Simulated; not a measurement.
# ZrS2: the cost of one run

Method: DFT PBE+D3(BJ), scalar-relativistic, plane waves, PAW.

2 further runs of the same task are left out: 2 set aside as unsound or not needed.

## (1) Starting point

It takes space group P-3m1 (No. 164, trigonal). Conventional cell: a = 3.649 Å, b = 3.649 Å, c = 32.000 Å, α = 90.00°, β = 90.00°, γ = 120.00°. Zr (site symmetry -3m) is surrounded by 6 S at 2.56 Å. S (site symmetry 3m) has 3 Zr at 2.56 Å as nearest neighbours.

As a file:

```
Zr S
1.0
     3.64897    0.00000    0.00000
    -1.82449    3.16010    0.00000
     0.00000    0.00000   32.00000
Zr S
1 2
Direct
  0.00000 0.00000 0.50000
  0.33333 0.66667 0.54558
  0.66667 0.33333 0.45442
```

This sheet was relaxed beforehand with the same method; its gap on the mesh is 1.13 eV.

## (3) The grid

Atoms count from 1 in the order of the input.

The upper layer of a bilayer is slid over the lower one; relaxed at each slide: the heights of all atoms; the origin of the map has S6 above S2.

- slide of the upper layer along the first cell vector, from S6 above S2: 6 values from 0.000 to 0.833, periodic
- slide of the upper layer along the second cell vector, from S6 above S2: 6 values from 0.000 to 0.833, periodic

Relaxed at each point: the heights of all atoms. Points are written as (first, second).

The two vectors of the plane (Å): (3.649, 0.000, 0.000); (-1.825, 3.160, 0.000).

(The set-up runs are not shown.)

## (4) Grid point (0/6, 0/6) of the map's two axes

input.yaml

```yaml
crystal:
  lattice:
    - [3.6489748174, 0.0, 0.0]
    - [-1.8244874087, 3.1601048897, 0.0]
    - [0.0, 0.0, 23.3344275201]
  atoms:
    - { symbol: Zr, position: [0.0, 0.0, 0.2553568917] }
    - { symbol: S, position: [0.3333333333, 0.6666666667, 0.3178656838] }
    - { symbol: S, position: [0.6666666667, 0.3333333333, 0.1928480995] }
    - { symbol: Zr, position: [1.0, 1.0, 0.5321245027] }
    - { symbol: S, position: [0.6666666667, 0.3333333333, 0.5946332949] }
    - { symbol: S, position: [0.3333333333, 0.6666666667, 0.4696157105] }
basis:
  ecutwfc: 420
kpoints:
  mp_grid: { grid: [9, 9, 1] }
hamiltonian:
  xc: pbe
  dispersion: d3bj
scf:
  occupations: { method: gaussian, width: 0.05 }
output:
  forces: true
  eigenvalues: true
relax:
  adjacent_minimum: "off"
  f_tol: 0.003
  max_steps: 20
  constraints: [{ site: 2 }, { sites: [0, 1, 3, 4, 5], fix: xy }]
efield:
  axis: 3
  dipole_correction: true
  ramp_width: 0.04
```

Run with:

```
$ dft run input.yaml --threads 1 --pin off --max-ram 3072MiB --backend cpu --events-out ev --progress --plain --runs-dir out
```

What time and memory should one allow on 1 thread of Intel Xeon Platinum 8259CL at 2.50GHz (Skylake/Cascade Lake), shared host?

About 40 s, with a peak of 0.52 GiB.
